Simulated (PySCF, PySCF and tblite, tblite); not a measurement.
**C6H11NSi: a path driven as ring inversion, and NMR exchange**

How fast is ring inversion in C6H11NSi (`N#C[C@@H]1CCCC[SiH2]1`), and when do the exchanging lines merge?

Computed with tblite 0.8.0 (tight binding) and PySCF 2.14.0 (DFT, with response routines of our own); each step states its level. Atoms count from 0 throughout.

## 1. The molecule as given

19 atoms, charge 0, multiplicity 1; geometry from: force field or distance geometry start.

Bonds of the start (Å): C1–C2 1.48, C2–C3 1.53, C2–H8 1.09, C2–Si7 1.90, C3–C4 1.54, C3–H10 1.11, C3–H9 1.10, C4–C5 1.54, C4–H11 1.10, C4–H12 1.09, C5–C6 1.54, C5–H13 1.10, C5–H14 1.09, C6–H15 1.08, C6–H16 1.10, C6–Si7 1.89, N0–C1 1.16, Si7–H17 1.48, Si7–H18 1.48.

## 2. GFN2-xTB relaxation, start minimum

What the job is given:

```
{"job": {"xc": "GFN2-xTB", "basis": "xTB", "kind": "relax"}, "charge": 0, "multiplicity": 1}
N      2.455500     1.035400    -2.017500
C      1.938200     0.889300    -0.992400
C      1.321600     0.669600     0.335700
C      1.094500    -0.826700     0.588500
C      0.004700    -1.498700    -0.260900
C     -1.408000    -0.934300    -0.027900
C     -1.549700     0.547000    -0.414500
Si    -0.297100     1.663300     0.458200
H      1.996900     1.057500     1.102400
H      2.035200    -1.373100     0.442300
H      0.830100    -0.983400     1.652000
H     -0.012800    -2.572300    -0.035400
H      0.256400    -1.410800    -1.321200
H     -1.665000    -1.074300     1.027900
H     -2.126100    -1.511900    -0.606600
H     -1.419100     0.647900    -1.481600
H     -2.564300     0.887700    -0.175500
H     -0.683100     1.791500     1.884300
H     -0.217400     3.005500    -0.165300
```

On the command line:

```
$ OMP_NUM_THREADS=1 python ens_run.py task.json out
```

This one command runs the whole study; its stages follow in the order run.

The log of the run:

```text
step      E/eV     max force
  0    -627.79924    1.726
  1    -627.83644    2.851
  2    -627.84365    1.837
  3    -627.87627    0.382
  4    -627.88448    0.298
  5    -627.89846    0.356
  6    -627.90149    0.201
  7    -627.90529    0.235
  8    -627.90910    0.342
  9    -627.91253    0.280
 10    -627.91442    0.129
 11    -627.91593    0.128
 12    -627.91768    0.226
 13    -627.91961    0.232
 14    -627.92117    0.137
 15    -627.92236    0.104
 16    -627.92363    0.179
 17    -627.92515    0.216
 18    -627.92651    0.147
 19    -627.92743    0.061
 20    -627.92804    0.077
 21    -627.92859    0.110
 22    -627.92912    0.084
 23    -627.92960    0.053
 24    -627.93003    0.060
 25    -627.93041    0.090
 26    -627.93073    0.072
 27    -627.93096    0.029
 28    -627.93112    0.033
 29    -627.93128    0.053
 30    -627.93144    0.048
 31    -627.93158    0.027
 32    -627.93167    0.019
 33    -627.93173    0.025
 34    -627.93178    0.021
 35    -627.93184    0.019
 36    -627.93191    0.024
 37    -627.93198    0.029
 38    -627.93205    0.027
 39    -627.93211    0.024
 40    -627.93219    0.025
 41    -627.93228    0.033
 42    -627.93236    0.034
 43    -627.93242    0.020
 44    -627.93247    0.020
 45    -627.93253    0.023
 46    -627.93258    0.030
 47    -627.93264    0.020
 48    -627.93269    0.015
 49    -627.93273    0.023
 50    -627.93278    0.032
 51    -627.93281    0.025
 52    -627.93284    0.013
 53    -627.93286    0.013
 54    -627.93290    0.025
 55    -627.93293    0.026
 56    -627.93295    0.014
 57    -627.93296    0.009
 58    -627.93297    0.017
 59    -627.93299    0.022
 60    -627.93300    0.015
 61    -627.93301    0.007
 62    -627.93301    0.008
 63    -627.93302    0.017
 64    -627.93304    0.018
 65    -627.93305    0.010
 66    -627.93306    0.009
 67    -627.93306    0.023
 68    -627.93307    0.010
 69    -627.93307    0.007
 70    -627.93308    0.005
 71    -627.93309    0.006
 72    -627.93309    0.007
 73    -627.93309    0.005
 74    -627.93310    0.005
 75    -627.93310    0.006
 76    -627.93311    0.009
 77    -627.93311    0.009
 78    -627.93312    0.006
 79    -627.93312    0.005
 80    -627.93313    0.006
 81    -627.93313    0.007
 82    -627.93313    0.005
 83    -627.93314    0.005
 84    -627.93314    0.006
 85    -627.93315    0.007
 86    -627.93316    0.007
 87    -627.93316    0.006
 88    -627.93317    0.004
 89    -627.93317    0.005
 90    -627.93317    0.003
 91    -627.93317    0.002
```

Hardware: 1 thread of Intel Xeon 6975P-C, shared host.

Gain 0.134 eV; displacement 0.09 Å root mean square.

## 3. Relaxed scan, ring torsion 3 driven

What the job is given:

```
{"job": {"xc": "GFN2-xTB", "basis": "xTB", "coordinate": [["t", [4, 5, 6, 7], 1.0]], "kind": "drive"}, "charge": 0, "multiplicity": 1}
N      2.259982     0.937768    -2.044490
C      1.860397     0.815079    -0.978089
C      1.328366     0.660187     0.340473
C      1.076179    -0.823619     0.644786
C      0.028116    -1.444427    -0.277171
C     -1.385860    -0.921927    -0.030130
C     -1.550324     0.543235    -0.438371
Si    -0.315222     1.646873     0.484643
H      2.071509     1.054454     1.040606
H      2.013634    -1.378313     0.539192
H      0.749897    -0.918922     1.683887
H      0.033148    -2.526998    -0.125974
H      0.308921    -1.255087    -1.316495
H     -1.631688    -1.037884     1.028881
H     -2.090625    -1.535752    -0.597813
H     -1.386680     0.629128    -1.514923
H     -2.577807     0.857790    -0.252485
H     -0.630741     1.733079     1.916583
H     -0.171008     2.974586    -0.110572
```

The log of the run:

```text
point  coordinate     E/eV
  0    -43.900     -627.89372
  1    -29.700     -627.80770
  2    -14.800     -627.74020
  3      0.100     -627.73071
  4     14.600     -627.75184
  5     28.800     -627.76659
  6     42.800     -627.75021
  7     58.100     -627.74566
```

Hardware: 1 thread of Intel Xeon 6975P-C, shared host.

The highest point is number 3, 3.8 kcal/mol above the first.

## 4. Relaxed scan, ring torsion 0 driven

What the job is given:

```
{"job": {"xc": "GFN2-xTB", "basis": "xTB", "coordinate": [["t", [7, 2, 3, 4], 1.0]], "kind": "drive"}, "charge": 0, "multiplicity": 1}
N      2.070776     0.557503    -2.209999
C      1.725826     0.619095    -1.119304
C      1.272828     0.704250     0.233017
C      0.999168    -0.689214     0.817509
C      0.048963    -1.533578    -0.039660
C     -1.080800    -0.751788    -0.719502
C     -1.659964     0.356317     0.162081
Si    -0.356164     1.725313     0.361969
H      2.067267     1.187811     0.809885
H      1.939228    -1.235735     0.935141
H      0.576961    -0.554680     1.816971
H     -0.380407    -2.308329     0.600909
H      0.623351    -2.038308    -0.819941
H     -1.866816    -1.458378    -0.998014
H     -0.706552    -0.309513    -1.645867
H     -2.567572     0.745844    -0.299387
H     -1.957858    -0.062614     1.124714
H     -0.391713     2.340448     1.693310
H     -0.412406     2.726686    -0.702524
```

The log of the run:

```text
point  coordinate     E/eV
  0     55.500     -627.74893
  1     40.500     -627.75046
  2     26.700     -627.78534
  3     12.900     -627.77056
  4     -1.200     -627.74432
  5    -15.500     -627.73563
  6    -30.200     -627.80892
  7    -44.200     -627.89136
  8    -57.700     -627.92639
```

The highest point is number 5, 0.3 kcal/mol above the first.

## 5. Nudged elastic band, leg 1

What the job is given:

```
{"job": {"xc": "GFN2-xTB", "basis": "xTB", "kind": "neb"}, "charge": 0, "multiplicity": 1}
N      2.259982     0.937768    -2.044490
C      1.860397     0.815079    -0.978089
C      1.328366     0.660187     0.340473
C      1.076179    -0.823619     0.644786
C      0.028116    -1.444427    -0.277171
C     -1.385860    -0.921927    -0.030130
C     -1.550324     0.543235    -0.438371
Si    -0.315222     1.646873     0.484643
H      2.071509     1.054454     1.040606
H      2.013634    -1.378313     0.539192
H      0.749897    -0.918922     1.683887
H      0.033148    -2.526998    -0.125974
H      0.308921    -1.255087    -1.316495
H     -1.631688    -1.037884     1.028881
H     -2.090625    -1.535752    -0.597813
H     -1.386680     0.629128    -1.514923
H     -2.577807     0.857790    -0.252485
H     -0.630741     1.733079     1.916583
H     -0.171008     2.974586    -0.110572
```

The log of the run:

```text
image   E - E0 / eV
  0       0.0000
  1       0.0410
  2       0.1119
  3       0.1706
  4       0.2113
  5       0.1888
  6       0.1650
```

The highest point is number 4, 4.9 kcal/mol above the first.

## 6. Saddle search, leg 1

What the job is given:

```
{"job": {"xc": "GFN2-xTB", "basis": "xTB", "kind": "saddle"}, "charge": 0, "multiplicity": 1}
N      2.904557     0.853402    -1.591680
C      2.220609     0.767506    -0.677089
C      1.336996     0.646050     0.442142
C      0.980402    -0.830538     0.654450
C      0.067383    -1.331054    -0.463445
C     -1.404912    -1.018062    -0.201066
C     -1.726609     0.464642     0.070723
Si    -0.256288     1.676532     0.110754
H      1.867937     1.032902     1.317070
H      1.897629    -1.425769     0.681547
H      0.480956    -0.946466     1.619271
H      0.170506    -2.414275    -0.563776
H      0.385799    -0.884300    -1.408923
H     -1.727004    -1.615079     0.655771
H     -1.981449    -1.362532    -1.061968
H     -2.434409     0.822396    -0.677188
H     -2.252951     0.541442     1.023154
H     -0.412833     2.621872     1.224280
H     -0.116319     2.401332    -1.154028
```

The log of the run:

```text
step      E/eV     max force
  0    -627.72191   0.0233
  1    -627.72605   0.1179
  2    -627.72357   0.0263
  3    -627.72528   0.0331
  4    -627.72665   0.0270
  5    -627.72804   0.0681
  6    -627.72730   0.0092
  7    -627.72803   0.0192
  8    -627.72859   0.0211
  9    -627.72900   0.0230
 10    -627.72925   0.0229
 11    -627.72938   0.0192
 12    -627.72938   0.0014
lowest wavenumbers (cm-1): -107.3 44.0 137.5 189.8 266.5 318.5
```

Point group C1; 1 imaginary mode, 107i cm⁻¹, carried by C6, H16, H15. Steps downhill from it reached both ends.

## 7. Nudged elastic band, leg 2

What the job is given:

```
{"job": {"xc": "GFN2-xTB", "basis": "xTB", "kind": "neb"}, "charge": 0, "multiplicity": 1}
N      3.122731     0.907258    -1.318177
C      2.314539     0.797931    -0.514179
C      1.281926     0.652460     0.464441
C      0.923908    -0.833847     0.634887
C      0.029217    -1.318483    -0.504432
C     -1.445947    -0.942668    -0.314930
C     -1.663254     0.435461     0.325348
Si    -0.270411     1.656491    -0.086805
H      1.675546     1.046588     1.406628
H      1.843392    -1.425848     0.656609
H      0.416792    -0.978723     1.590744
H      0.103246    -2.404548    -0.594177
H      0.405294    -0.892504    -1.438329
H     -1.932245    -1.700740     0.304674
H     -1.931910    -0.967698    -1.291909
H     -2.635167     0.825218     0.026087
H     -1.707738     0.325045     1.411070
H     -0.361801     2.880329     0.715212
H     -0.211450     1.976980    -1.513868
```

The log of the run:

```text
image   E - E0 / eV
  0       0.0000
  1       0.0205
  2       0.0596
  3       0.0448
  4       0.0282
  5      -0.0037
  6      -0.0222
```

The highest point is number 2, 1.4 kcal/mol above the first.

## 8. Saddle search, leg 2

What the job is given:

```
{"job": {"xc": "GFN2-xTB", "basis": "xTB", "kind": "saddle"}, "charge": 0, "multiplicity": 1}
N      3.007958     0.886318    -1.471719
C      2.239129     0.795853    -0.627461
C      1.273126     0.680449     0.420713
C      0.932660    -0.797127     0.683856
C      0.036651    -1.412913    -0.391122
C     -1.395959    -0.839667    -0.472109
C     -1.638552     0.384064     0.415919
Si    -0.318778     1.675064    -0.016310
H      1.733734     1.103213     1.320433
H      1.862300    -1.373307     0.722561
H      0.457691    -0.882887     1.662813
H     -0.022763    -2.486998    -0.198189
H      0.537398    -1.287474    -1.354147
H     -2.115972    -1.619779    -0.215622
H     -1.600095    -0.549739    -1.504992
H     -2.648499     0.755071     0.242877
H     -1.593926     0.095836     1.467391
H     -0.376320     2.911062     0.767014
H     -0.369782     1.962959    -1.451906
```

The log of the run:

```text
step      E/eV     max force
  0    -627.70860   0.0521
  1    -627.72050   0.0967
  2    -627.71408   0.0435
  3    -627.71991   0.0399
  4    -627.72570   0.1295
  5    -627.72255   0.0316
  6    -627.72515   0.0291
  7    -627.72807   0.0881
  8    -627.72636   0.0245
  9    -627.72791   0.0333
 10    -627.72923   0.0382
 11    -627.73022   0.0284
 12    -627.73120   0.0545
 13    -627.73163   0.0602
 14    -627.73140   0.0561
 15    -627.73072   0.0436
 16    -627.73087   0.0022
lowest wavenumbers (cm-1): -74.5 118.4 134.6 180.9 275.0 301.1
```

Point group C1; 1 imaginary mode, 74i cm⁻¹, carried by C5, H14, C4, H13. Steps downhill from it reached both ends.

## 9. Nudged elastic band, leg 4

What the job is given:

```
{"job": {"xc": "GFN2-xTB", "basis": "xTB", "kind": "neb"}, "charge": 0, "multiplicity": 1}
N      1.786612     1.086291    -2.278081
C      1.560347     0.928963    -1.166176
C      1.262850     0.722152     0.218678
C      1.249623    -0.785126     0.540758
C     -0.136142    -1.434997     0.459543
C     -0.982084    -0.896530    -0.693848
C     -1.656965     0.424701    -0.312507
Si    -0.426015     1.565368     0.581879
H      2.060523     1.210004     0.785957
H      1.924196    -1.296259    -0.152855
H      1.646675    -0.933071     1.547289
H     -0.677764    -1.266658     1.394265
H     -0.000898    -2.513498     0.350932
H     -1.746085    -1.629850    -0.963158
H     -0.347419    -0.749842    -1.570040
H     -2.054360     0.901656    -1.208966
H     -2.513248     0.216769     0.331379
H     -0.608613     1.572126     2.039149
H     -0.410956     2.932607     0.061062
```

The log of the run:

```text
image   E - E0 / eV
  0       0.0000
  1       0.0341
  2       0.0517
  3       0.0288
  4      -0.0377
  5      -0.1099
  6      -0.1435
```

The highest point is number 2, 1.2 kcal/mol above the first.

## 10. Saddle search, leg 4

What the job is given:

```
{"job": {"xc": "GFN2-xTB", "basis": "xTB", "kind": "saddle"}, "charge": 0, "multiplicity": 1}
N      2.512866     1.638551    -1.745372
C      1.986350     1.238043    -0.810659
C      1.284111     0.715036     0.320715
C      1.244670    -0.824988     0.228477
C     -0.121379    -1.433078     0.536925
C     -1.151045    -1.056871    -0.528111
C     -1.721253     0.349239    -0.322696
Si    -0.446370     1.567561     0.388174
H      1.831245     1.021504     1.217121
H      1.526626    -1.126425    -0.785332
H      1.993745    -1.243772     0.905127
H     -0.470615    -1.104957     1.519207
H     -0.012458    -2.519991     0.571950
H     -1.967881    -1.782086    -0.523169
H     -0.673682    -1.116228    -1.508814
H     -2.120626     0.716347    -1.268345
H     -2.567659     0.296842     0.363183
H     -0.729919     1.843862     1.804748
H     -0.396724     2.821410    -0.363129
```

The log of the run:

```text
step      E/eV     max force
  0    -627.73423   0.0328
  1    -627.73911   0.0663
  2    -627.73658   0.0222
  3    -627.73882   0.0255
  4    -627.74019   0.0348
  5    -627.74095   0.0354
  6    -627.74112   0.0033
lowest wavenumbers (cm-1): -54.6 92.0 145.4 207.1 282.1 312.6
```

Hardware: 1 thread of Intel Xeon 6975P-C, shared host.

Point group C1; 1 imaginary mode, 55i cm⁻¹, carried by N0, C5, Si7, C3. Steps downhill from it reached both ends.

## 11. Shieldings, start: BP86/pcSseg-1

What the job is given:

```
{"job": {"kind": "nmr", "xc": "BP86", "basis": "pcSseg-1", "pop": false}, "charge": 0, "multiplicity": 1}
N      2.259982     0.937768    -2.044490
C      1.860397     0.815079    -0.978089
C      1.328366     0.660187     0.340473
C      1.076179    -0.823619     0.644786
C      0.028116    -1.444427    -0.277171
C     -1.385860    -0.921927    -0.030130
C     -1.550324     0.543235    -0.438371
Si    -0.315222     1.646873     0.484643
H      2.071509     1.054454     1.040606
H      2.013634    -1.378313     0.539192
H      0.749897    -0.918922     1.683887
H      0.033148    -2.526998    -0.125974
H      0.308921    -1.255087    -1.316495
H     -1.631688    -1.037884     1.028881
H     -2.090625    -1.535752    -0.597813
H     -1.386680     0.629128    -1.514923
H     -2.577807     0.857790    -0.252485
H     -0.630741     1.733079     1.916583
H     -0.171008     2.974586    -0.110572
```

The log of the run:

```text
coarse grid: 16024 points
cycle   1  E = -579.2940631965  dE =  6.930e-01  |g| = 6.781e-01  |ddm| = 4.014e+00
cycle   2  E = -578.9704841261  dE =  3.236e-01  |g| = 1.324e+00  |ddm| = 1.976e+00
cycle   3  E = -579.3793758333  dE = -4.089e-01  |g| = 4.038e-01  |ddm| = 1.443e+00
cycle   4  E = -579.4141118313  dE = -3.474e-02  |g| = 9.581e-02  |ddm| = 3.257e-01
cycle   5  E = -579.4162678221  dE = -2.156e-03  |g| = 1.882e-02  |ddm| = 1.205e-01
cycle   6  E = -579.4163464148  dE = -7.859e-05  |g| = 6.858e-03  |ddm| = 2.882e-02
cycle   7  E = -579.4163597653  dE = -1.335e-05  |g| = 1.400e-03  |ddm| = 9.848e-03
cycle   8  E = -579.4163602278  dE = -4.625e-07  |g| = 4.114e-04  |ddm| = 1.740e-03
final grid: 149264 points
cycle   9  E = -579.4809207056  dE = -6.773e-05  |g| = 5.879e-03  |ddm| = 3.780e-02
cycle  10  E = -579.4809032950  dE =  1.741e-05  |g| = 9.996e-03  |ddm| = 1.421e-02
cycle  11  E = -579.4809289483  dE = -2.565e-05  |g| = 1.568e-03  |ddm| = 9.553e-03
cycle  12  E = -579.4809292959  dE = -3.476e-07  |g| = 1.102e-03  |ddm| = 1.693e-03
cycle  13  E = -579.4809295148  dE = -2.189e-07  |g| = 1.272e-04  |ddm| = 9.233e-04
cycle  14  E = -579.4809295187  dE = -3.898e-09  |g| = 3.816e-05  |ddm| = 1.860e-04
cycle  15  E = -579.4809295190  dE = -3.481e-10  |g| = 9.972e-06  |ddm| = 5.246e-05
converged SCF energy = -579.4809295190

GIAO shielding tensors (ppm)
atom      isotropic    diamagn.    paramagn.     s11        s22        s33       span
  0 N      -28.063     342.499    -370.562   -201.066   -172.031    288.909    489.975
  1 C       60.005     260.203    -200.198    -59.935    -49.141    289.090    349.025
  2 C      169.895     254.921     -85.026    153.309    172.045    184.332     31.023
  3 C      148.405     247.760     -99.355    141.774    150.150    153.291     11.516
  4 C      152.089     249.164     -97.075    145.462    152.514    158.291     12.829
  5 C      151.049     248.303     -97.254    142.947    149.688    160.512     17.565
  6 C      171.406     251.810     -80.404    153.877    174.366    185.974     32.097
  7 Si     372.510     881.048    -508.538    357.952    360.529    399.048     41.096
  8 H       29.536      28.739       0.797     24.963     27.391     36.254     11.291
  9 H       29.340      30.080      -0.740     24.215     27.925     35.878     11.663
 10 H       30.177      31.431      -1.255     27.017     28.048     35.465      8.448
 11 H       29.945      30.301      -0.355     24.635     28.347     36.854     12.219
 12 H       29.716      32.668      -2.952     26.700     28.971     33.476      6.776
 13 H       30.305      31.373      -1.067     26.861     28.603     35.453      8.592
 14 H       29.393      29.912      -0.519     23.965     27.938     36.275     12.310
 15 H       30.379      31.666      -1.287     27.701     27.810     35.627      7.926
 16 H       30.620      29.517       1.103     25.758     27.929     38.173     12.416
 17 H       27.376      29.521      -2.145     24.418     25.006     32.704      8.286
 18 H       27.307      28.906      -1.598     24.026     25.042     32.855      8.829
```

It took 32 s on 1 thread of Intel Xeon 6975P-C, shared host; peak memory 0.71 GiB.

This run: HOMO -7.05 eV, LUMO -0.44 eV; dipole 4.00 D.

[end of part 1 of 4]
